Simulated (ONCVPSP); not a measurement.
**Iodine: generating and testing an ONCV potential**

Task: generate the file, and judge it by its errors in other configurations, its logarithmic derivatives, its ghosts and its cutoff.

Method: ONCVPSP 4.0.1.1 (patched build), PBE, scalar-relativistic.

### Step 1. Starting point

Typed settings, in words:

| Item | Value |
| --- | --- |
| element | iodine (I, Z = 53) |
| type | optimised norm-conserving Vanderbilt (ONCV) |
| frozen core | [Ar] 3d10 |
| valence charge | 25 |
| reference configuration | 4s2 4p6 4d10 5s2 5p5 |
| partial waves | 4s+5s: rc 1.30 bohr, ncon 4, nbas 8, qcut 7.3 1/bohr, 2 projectors; 4p+5p: rc 1.05 bohr, ncon 4, nbas 8, qcut 11.8 1/bohr, 2 projectors; 4d: rc 1.30 bohr, ncon 4, nbas 9, qcut 11.9 1/bohr, 1 projector |
| local potential | polynomial inside 0.90 bohr (lpopt 1, dvloc0 0 Ha) |
| core correction | Teter function, fcfact 1.75, rcfact 1.45 |

The outer shells as boxes (Hund's rule for the drawing; the calculation is spin-unpolarised):

```
[Ar] core
3d [↑↓][↑↓][↑↓][↑↓][↑↓]
4s [↑↓]
4p [↑↓][↑↓][↑↓]
4d [↑↓][↑↓][↑↓][↑↓][↑↓]
5s [↑↓]
5p [↑↓][↑↓][↑ ]
```

An earlier all-electron run gives the scale for the radii.

All-electron outer shells of the reference configuration (PBE, scalar-relativistic, ld1.x):

```json
{"shell": "3p", "level (eV)": "-859.35", "outermost node (bohr)": "0.13", "outermost maximum (bohr)": "0.28"}
{"shell": "3d", "level (eV)": "-605.97", "outermost node (bohr)": "–", "outermost maximum (bohr)": "0.23"}
{"shell": "4s", "level (eV)": "-180.60", "outermost node (bohr)": "0.37", "outermost maximum (bohr)": "0.68"}
{"shell": "4p", "level (eV)": "-127.57", "outermost node (bohr)": "0.37", "outermost maximum (bohr)": "0.72"}
{"shell": "4d", "level (eV)": "-50.28", "outermost node (bohr)": "0.35", "outermost maximum (bohr)": "0.78"}
{"shell": "5s", "level (eV)": "-17.41", "outermost node (bohr)": "0.88", "outermost maximum (bohr)": "1.70"}
{"shell": "5p", "level (eV)": "-7.09", "outermost node (bohr)": "0.96", "outermost maximum (bohr)": "2.02"}
```

### Step 2. Generation

File I.dat:

```
# ATOM AND REFERENCE CONFIGURATION
# atsym  z   nc   nv     iexc    psfile
  I 53.00    6    5        4      upf
#
#   n    l    f
    1    0    2.00
    2    0    2.00
    2    1    6.00
    3    0    2.00
    3    1    6.00
    3    2   10.00
    4    0    2.00
    4    1    6.00
    4    2   10.00
    5    0    2.00
    5    1    5.00
#
# PSEUDOPOTENTIAL AND OPTIMIZATION
# lmax
    2
#
#   l,   rc,      ep,       ncon, nbas, qcut
    0    1.30    0.00    4    8    7.30
    1    1.05    0.00    4    8   11.80
    2    1.30    0.00    4    9   11.90
#
# LOCAL POTENTIAL
# lloc, lpopt,  rc(5),   dvloc0
    4    1    0.90    0.00
#
# VANDERBILT-KLEINMAN-BYLANDER PROJECTORs
# l, nproj, debl
    0    2    2.50
    1    2    2.50
    2    1    0.60
#
# MODEL CORE CHARGE
# icmod, fcfact, rcfact
    3    1.75    1.45
#
# LOG DERIVATIVE ANALYSIS
# epsh1, epsh2, depsh
   -8.00    5.00    0.04
#
# OUTPUT GRID
# rlmax, drl
    6.00    0.01
#
# TEST CONFIGURATIONS
# ncnf
    4
# nvcnf
#   n    l    f
    5
    4    0    2.00
    4    1    6.00
    4    2   10.00
    5    0    2.00
    5    1    4.00
#
    5
    4    0    2.00
    4    1    6.00
    4    2   10.00
    5    0    2.00
    5    1    3.00
#
    5
    4    0    2.00
    4    1    6.00
    4    2   10.00
    5    0    2.00
    5    1    2.00
#
    5
    4    0    2.00
    4    1    6.00
    4    2    9.00
    5    0    2.00
    5    1    5.00
#
```

Run with:

```
$ oncvpsp.x < I.dat > I.out
```

Output in I.out (without the consistency checks and plot data):

```text
ONCVPSP  (Optimized Norm-Conservinng Vanderbilt PSeudopotential)
scalar-relativistic version 4.0.1.1, modified

#   n    l    f        energy (Ha)
    1    0    2.00    -1.2121791E+03
    2    0    2.00    -1.8728461E+02
    2    1    6.00    -1.6808982E+02
    3    0    2.00    -3.7799889E+01
    3    1    6.00    -3.1580509E+01
    3    2   10.00    -2.2268858E+01
    4    0    2.00    -6.6367360E+00
    4    1    6.00    -4.6880850E+00
    4    2   10.00    -1.8477097E+00
    5    0    2.00    -6.3971309E-01
    5    1    5.00    -2.6040395E-01

Reference configufation results
  iterations    24
  all-electron total energy (Ha)   -7.11639687D+03

Begin loop to  construct optimized pseudo wave functions
and semi-local pseudopoentials for all angular momenta

Calculating optimized projector #   1

 for l=   0

    Fraction of norm inside rc  0.975726
    Optimizing pswf for qcut=   7.31 a_B^-1,  ecut=  26.72 Ha
    Residual kinetic energy error=  3.99D-04 Ha

    Energy error per electron        Cutoff
         Ha          eV             Ha
         0.01000     0.27211       10.99
         0.00100     0.02721       23.12
         0.00010     0.00272       85.70
         0.00001     0.00027      111.13

Calculating optimized projector #   2

 for l=   0

    Fraction of norm inside rc  0.133309
    Optimizing pswf for qcut=   7.31 a_B^-1,  ecut=  26.72 Ha
    Residual kinetic energy error=  1.16D-03 Ha

    Energy error per electron        Cutoff
         Ha          eV             Ha
         0.01000     0.27211       11.75
         0.00100     0.02721       27.51
         0.00010     0.00272      111.71
         0.00001     0.00027      139.58

Calculating optimized projector #   1

 for l=   1

    Fraction of norm inside rc  0.836029
    Optimizing pswf for qcut=  11.81 a_B^-1,  ecut=  69.75 Ha
    Residual kinetic energy error=  3.46D-05 Ha

    Energy error per electron        Cutoff
         Ha          eV             Ha
         0.01000     0.27211       41.81
         0.00100     0.02721       55.68
         0.00010     0.00272       64.83
         0.00001     0.00027      134.38

Calculating optimized projector #   2

 for l=   1

    Fraction of norm inside rc  0.040671
    Optimizing pswf for qcut=  11.81 a_B^-1,  ecut=  69.75 Ha
    Residual kinetic energy error=  1.41D-05 Ha

    Energy error per electron        Cutoff
         Ha          eV             Ha
         0.01000     0.27211       19.44
         0.00100     0.02721       48.18
         0.00010     0.00272       60.93
         0.00001     0.00027       71.84

Calculating optimized projector #   1

 for l=   2

    Fraction of norm inside rc  0.860411
    Optimizing pswf for qcut=  11.90 a_B^-1,  ecut=  70.75 Ha
    Residual kinetic energy error=  8.15D-07 Ha

    Energy error per electron        Cutoff
         Ha          eV             Ha
         0.01000     0.27211       41.81
         0.00100     0.02721       51.08
         0.00010     0.00272       58.71
         0.00001     0.00027       64.56

Construct Vanderbilt / Kleinmman-Bylander projectors

B matrix Hermiticity error, ll=   0
   1   2    1.5357E-03

  Orthonormal projector coefficients  1.4373E+01  3.3933E+00

B matrix Hermiticity error, ll=   1
   1   2    8.6486E-04

  Orthonormal projector coefficients  1.2303E+01  1.8206E+00

Model core correction analysis
  based on d2Exc/dn_idn_j

d2excae - all-electron derivatives

   -3.723195D-02   -3.432348D-02   -2.767557D-02   -3.248256D-03
   -1.914531D-03
   -3.432358D-02   -3.269597D-02   -2.760402D-02   -3.672836D-03
   -1.972173D-03
   -2.767572D-02   -2.760410D-02   -2.607376D-02   -6.343777D-03
   -3.166504D-03
   -3.248217D-03   -3.672740D-03   -6.343568D-03   -2.411258D-02
   -1.946481D-02
   -1.914546D-03   -1.972163D-03   -3.166443D-03   -1.946472D-02
   -2.014097D-02

d2excps - pseudofunction derivatives with no core correction

   -5.763006D-02   -3.650967D-02   -2.772858D-02   -6.604319D-03
   -2.477831D-03
   -3.651119D-02   -3.562838D-02   -3.015868D-02   -3.928068D-03
   -2.277652D-03
   -2.772896D-02   -3.015877D-02   -2.815393D-02   -6.285851D-03
   -3.370967D-03
   -6.606978D-03   -3.927978D-03   -6.285644D-03   -2.457729D-02
   -1.950389D-02
   -2.478042D-03   -2.277651D-03   -3.370910D-03   -1.950380D-02
   -2.016797D-02

rms 2nd derivative error    4.360912E-03

rmatch, rhocmatch    0.4898   60.7221

Teter function model core charge with specified parameters

d2excps - pseudofunction derivatives with core correction

   -3.894300D-02   -3.210156D-02   -2.568831D-02   -3.959011D-03
   -2.025797D-03
   -3.210159D-02   -3.297686D-02   -2.855559D-02   -3.426210D-03
   -2.021907D-03
   -2.568835D-02   -2.855564D-02   -2.713541D-02   -6.080556D-03
   -3.215982D-03
   -3.958993D-03   -3.426103D-03   -6.080343D-03   -2.419295D-02
   -1.945162D-02
   -2.025808D-03   -2.021896D-03   -3.215923D-03   -1.945153D-02
   -2.014425D-02

rms 2nd derivative error    1.000593E-03

Pseudoatom total energy -298.279627

Diagnostic tests using Vanderbilt-Kleinman-Bylander pseudopotentials
  1 or more projectors used as specified by nproj input data

   l    rcore       rmatch      e in        delta e   norm test  slope test

   0   1.3064656   1.3461327  -6.6367360   0.0000114   1.0003445   1.0003085
   0   1.3064656   1.3461327  -0.6397131   0.0000134   1.0000720   1.0000539

   1   1.0533451   1.0853269  -4.6880850  -0.0000246   1.0002936   1.0003320
   1   1.0533451   1.0853269  -0.2604040   0.0000333   1.0001845   1.0001536

   2   1.3064656   1.3461327  -1.8477097  -0.0000152   0.9999892   1.0000160

 Testing for bound ghosts
   n   l    E NL Schr. Eq   E Basis Diag.   E Cutoff

   1   0       -6.636725       -6.636723    155.46
   2   0       -0.639700       -0.611359    155.46

   2   1       -4.688110       -4.688088    273.60
   3   1       -0.260371        0.017184    273.60

   3   2       -1.847725       -1.847664    202.52

 Testing for highly-localized positive-energy ghosts
       l    <radius>/rc     E Basis Diag.   E Cutoff

       0        0.992468        9.144628    155.46  WARNING - GHOST(+)

Test configuration 0

   n   l     f        eae           eps        diff
   1   0  2.0000-1212.17912322
   2   0  2.0000 -187.28460533
   2   1  6.0000 -168.08982013
   3   0  2.0000  -37.79988861
   3   1  6.0000  -31.58050856
   3   2 10.0000  -22.26885795
   4   0  2.0000   -6.63673599   -6.63672458    1.14D-05
   4   1  6.0000   -4.68808496   -4.68810951   -2.46D-05
   4   2 10.0000   -1.84770970   -1.84772492   -1.52D-05
   5   0  2.0000   -0.63971309   -0.63969969    1.34D-05
   5   1  5.0000   -0.26040395   -0.26037062    3.33D-05

    Total energies and differences
      AE_ref= -7.11639687D+03  AE_tst= -7.11639687D+03  dif=  0.00D+00
      PS_ref= -2.98279627D+02  PS_tst= -2.98279627D+02  dif= -1.93D-12
      PSP excitation error=  1.93D-12

Test configuration 1

   n   l     f        eae           eps        diff
   1   0  2.0000-1212.53510118
   2   0  2.0000 -187.63889398
   2   1  6.0000 -168.44431142
   3   0  2.0000  -38.15327342
   3   1  6.0000  -31.93391085
   3   2 10.0000  -22.62227744
   4   0  2.0000   -6.98832530   -6.98834145   -1.61D-05
   4   1  6.0000   -5.03946913   -5.03944843    2.07D-05
   4   2 10.0000   -2.19812760   -2.19809977    2.78D-05
   5   0  2.0000   -0.96468162   -0.96465477    2.69D-05
   5   1  4.0000   -0.56407253   -0.56402303    4.95D-05

    Total energies and differences
      AE_ref= -7.11639687D+03  AE_tst= -7.11598780D+03  dif=  4.09D-01
      PS_ref= -2.98279627D+02  PS_tst= -2.97870486D+02  dif=  4.09D-01
      PSP excitation error= -7.23D-05

Test configuration 2

   n   l     f        eae           eps        diff
   1   0  2.0000-1212.94163381
   2   0  2.0000 -188.04228087
   2   1  6.0000 -168.84806038
   3   0  2.0000  -38.55495309
   3   1  6.0000  -32.33562081
   3   2 10.0000  -23.02402976
   4   0  2.0000   -7.38650069   -7.38674504   -2.44D-04
   4   1  6.0000   -5.43720523   -5.43713931    6.59D-05
   4   2 10.0000   -2.59398567   -2.59388077    1.05D-04
   5   0  2.0000   -1.32312434   -1.32309973    2.46D-05
   5   1  3.0000   -0.89966770   -0.89959799    6.97D-05

    Total energies and differences
      AE_ref= -7.11639687D+03  AE_tst= -7.11525846D+03  dif=  1.14D+00
      PS_ref= -2.98279627D+02  PS_tst= -2.97140999D+02  dif=  1.14D+00
      PSP excitation error= -2.14D-04

Test configuration 3

   n   l     f        eae           eps        diff
   1   0  2.0000-1213.39139915
   2   0  2.0000 -188.48727061
   2   1  6.0000 -169.29358926
   3   0  2.0000  -38.99731861
   3   1  6.0000  -32.77803069
   3   2 10.0000  -23.46651357
   4   0  2.0000   -7.82340321   -7.82411939   -7.16D-04
   4   1  6.0000   -5.87338758   -5.87327687    1.11D-04
   4   2 10.0000   -3.02725608   -3.02703153    2.25D-04
   5   0  2.0000   -1.70752607   -1.70752717   -1.10D-06
   5   1  2.0000   -1.26029889   -1.26020321    9.57D-05

    Total energies and differences
      AE_ref= -7.11639687D+03  AE_tst= -7.11418064D+03  dif=  2.22D+00
      PS_ref= -2.98279627D+02  PS_tst= -2.96062968D+02  dif=  2.22D+00
      PSP excitation error= -4.30D-04

Test configuration 4

   n   l     f        eae           eps        diff
   1   0  2.0000-1212.88731058
   2   0  2.0000 -188.01255992
   2   1  6.0000 -168.81701496
   3   0  2.0000  -38.50664589
   3   1  6.0000  -32.28735366
   3   2 10.0000  -22.97973930
   4   0  2.0000   -7.28002384   -7.28151235   -1.49D-03
   4   1  6.0000   -5.31821386   -5.31668011    1.53D-03
   4   2  9.0000   -2.44710010   -2.44518199    1.92D-03
   5   0  2.0000   -1.04423481   -1.04409129    1.44D-04
   5   1  5.0000   -0.61688813   -0.61676514    1.23D-04

    Total energies and differences
      AE_ref= -7.11639687D+03  AE_tst= -7.11425636D+03  dif=  2.14D+00
      PS_ref= -2.98279627D+02  PS_tst= -2.96139242D+02  dif=  2.14D+00
      PSP excitation error=  1.28D-04
```

It took 5.4 s on 1 thread of Neoverse-N1, shared host.

All-electron and pseudo partial waves u(r) = r·R(r), from the program's wave files:

| r (bohr) | 4p AE | 4p PS | 4d AE | 4d PS |
| --- | --- | --- | --- | --- |
| 0.065 | 0.4733 | 0.0215 | -0.1867 | 0.0036 |
| 0.130 | -0.1102 | 0.0849 | -0.5210 | 0.0275 |
| 0.195 | -0.6514 | 0.1885 | -0.6174 | 0.0870 |
| 0.260 | -0.6825 | 0.3279 | -0.4556 | 0.1887 |
| 0.325 | -0.3487 | 0.4950 | -0.1498 | 0.3296 |
| 0.390 | 0.1182 | 0.6775 | 0.1931 | 0.4973 |
| 0.455 | 0.5626 | 0.8592 | 0.5071 | 0.6741 |
| 0.520 | 0.9108 | 1.0225 | 0.7614 | 0.8407 |
| 0.585 | 1.1419 | 1.1510 | 0.9462 | 0.9801 |
| 0.650 | 1.2650 | 1.2340 | 1.0652 | 1.0815 |
| 0.715 | 1.3009 | 1.2665 | 1.1278 | 1.1403 |
| 0.780 | 1.2729 | 1.2500 | 1.1454 | 1.1583 |
| 0.845 | 1.2029 | 1.1924 | 1.1296 | 1.1422 |
| 0.910 | 1.1074 | 1.1043 | 1.0898 | 1.1001 |
| 0.975 | 0.9997 | 0.9992 | 1.0343 | 1.0411 |
| 1.040 | 0.8889 | 0.8886 | 0.9690 | 0.9726 |
| 1.105 | 0.7808 | 0.7805 | 0.8989 | 0.9002 |
| 1.170 | 0.6792 | 0.6790 | 0.8271 | 0.8274 |
| 1.235 | 0.5861 | 0.5859 | 0.7562 | 0.7562 |
| 1.300 | 0.5025 | 0.5024 | 0.6877 | 0.6877 |
| 1.365 | 0.4285 | 0.4284 | 0.6228 | 0.6228 |
| 1.430 | 0.3638 | 0.3637 | 0.5620 | 0.5620 |
| 1.495 | 0.3077 | 0.3076 | 0.5057 | 0.5058 |
| 1.560 | 0.2594 | 0.2594 | 0.4540 | 0.4540 |
| 1.625 | 0.2181 | 0.2180 | 0.4067 | 0.4067 |
| 1.690 | 0.1829 | 0.1828 | 0.3636 | 0.3636 |

Densities times 4π (e/bohr³); a dash where the program caps the true core:

| r (bohr) | pseudo valence | true core | model core |
| --- | --- | --- | --- |
| 0.065 | 21.27 | – | 103.5 |
| 0.195 | 26.98 | – | 83.58 |
| 0.325 | 41.46 | – | 54.04 |
| 0.455 | 57.52 | 99.86 | 27.39 |
| 0.585 | 61.5 | 14.99 | 10.47 |
| 0.715 | 50.47 | 2.077 | 2.795 |
| 0.845 | 33.46 | 0.2804 | 0.4379 |
| 0.975 | 19.39 | 0.03809 | 0.02198 |
| 1.105 | 10.81 | 0.005281 | 0.0008637 |
| 1.235 | 6.261 | 0.0007429 | 0.001755 |
| 1.365 | 3.939 | 0.0001067 | 0.0001197 |
| 1.495 | 2.722 | 1.563e-05 | 6.899e-05 |
| 1.625 | 2.029 | 2.285e-06 | 6.791e-05 |

### Step 3. The configuration tests of the same run

The tests as a table, with energies relative to 4s2 4p6 4d10 5s2 5p5.

| valence configuration | charge | ΔE all-electron (eV) | error AE − PS (meV) |
| --- | --- | --- | --- |
| 4s2 4p6 4d10 5s2 5p4 | +1 | 11.131 | -2.0 |
| 4s2 4p6 4d10 5s2 5p3 | +2 | 30.978 | -5.8 |
| 4s2 4p6 4d10 5s2 5p2 | +3 | 60.307 | -12 |
| 4s2 4p6 4d9 5s2 5p5 | +1 | 58.246 | +3.5 |

### Step 4. Logarithmic derivatives

Taken from the files of the generation run. The phase is arctan(r·R′/R) of the radial function R, unwrapped, with energies in Ha. A pole is an energy at which the radial function vanishes at the test radius. The pseudo phase is shifted by a multiple of π to meet the all-electron one at the reference energy. Levels narrower than the energy grid can be missing from the poles. The last column is the largest difference on the grid between −0.5 and +0.5 Ha.

```tsv
channel	radius (bohr)	reference (Ha)	poles AE	poles PS	window around the reference with phases within 0.05 rad (Ha)	largest difference near zero (rad)
s	1.32	-0.64	-6.21	-6.21	the whole range	0.001
p	1.07	-0.26	-2.19	-2.19	the whole range	0.000
d	1.32	-1.85	-0.73	-0.73	the whole range	0.000
```

Phases (rad) along the scan:

| E (Ha) | s AE | s PS | p AE | p PS |
| --- | --- | --- | --- | --- |
| -7.96 | 1.012 | 1.012 | 0.723 | 0.723 |
| -7.24 | -0.025 | -0.026 | 0.354 | 0.354 |
| -6.52 | -1.445 | -1.445 | -0.258 | -0.258 |
| -5.80 | -1.660 | -1.660 | -0.827 | -0.827 |
| -5.08 | -1.750 | -1.751 | -1.151 | -1.151 |
| -4.36 | -1.816 | -1.816 | -1.329 | -1.329 |
| -3.64 | -1.879 | -1.880 | -1.438 | -1.438 |
| -2.92 | -1.954 | -1.954 | -1.513 | -1.513 |
| -2.20 | -2.055 | -2.056 | -1.570 | -1.570 |
| -1.48 | -2.210 | -2.211 | -1.617 | -1.617 |
| -0.76 | -2.478 | -2.478 | -1.658 | -1.658 |
| -0.04 | -2.951 | -2.952 | -1.697 | -1.697 |
| 0.68 | -3.561 | -3.563 | -1.735 | -1.735 |
| 1.40 | -3.999 | -4.003 | -1.777 | -1.777 |
| 2.12 | -4.241 | -4.247 | -1.823 | -1.823 |
| 2.84 | -4.382 | -4.388 | -1.879 | -1.879 |
| 3.56 | -4.471 | -4.479 | -1.949 | -1.950 |
| 4.28 | -4.534 | -4.544 | -2.044 | -2.045 |
| 5.00 | -4.580 | -4.593 | -2.182 | -2.185 |

### Step 5. Convergence and ghost test

From the same output: the cutoffs (Ha) at which the residual kinetic energy of the hardest occupied pseudo-wave falls to 1 and 0.1 mHa per electron are 56 Ha and 112 Ha.

The program's own ghost test: no bound ghost flagged; GHOST(+) flagged for s at 248.8 eV.

Cutoff (Ha) at which the first wave of each channel reaches a given error (Ha per electron):

| error | s | p | d |
| --- | --- | --- | --- |
| 1.0e-02 | 11.0 | 41.8 | 41.8 |
| 3.2e-03 | 18.5 | 49.6 | 46.9 |
| 1.0e-03 | 23.1 | 55.7 | 51.1 |
| 3.2e-04 | 29.7 | 60.5 | 55.4 |
| 1.0e-04 | 85.7 | 64.8 | 58.7 |
| 3.2e-05 | 101.3 | 71.3 | 61.9 |
| 1.0e-05 | 111.1 | 134.4 | 64.6 |

### Step 6. What came out

| quantity | value |
| --- | --- |
| cutoffs for 1 and 0.1 mHa per electron, occupied waves | 56 Ha and 112 Ha |
| bound ghosts | none found |
| GHOST(+) flags | s at 249 eV |
| largest test error (AE − PS) | -12 meV, for 4s2 4p6 4d10 5s2 5p2 |
| largest phase difference near zero energy, channels read | 0.001 rad |
| rms error of d²Exc/dn², without and with the model core | 4.36 and 1.00 mHa |

**Reading.** The worst unpolarised test, 4s2 4p6 4d10 5s2 5p2, is off by 12 meV on 60.3 eV; by total energies transferability rates as good. The potential is hard: the looser tolerance needs 56 Ha. The program's ghost test flags no bound state. Near zero energy the phases of the channels with partial waves agree within 0.001 rad. The program also flags highly localised states, GHOST(+) (s). These are tests on the free atom; a crystal test is still owed.
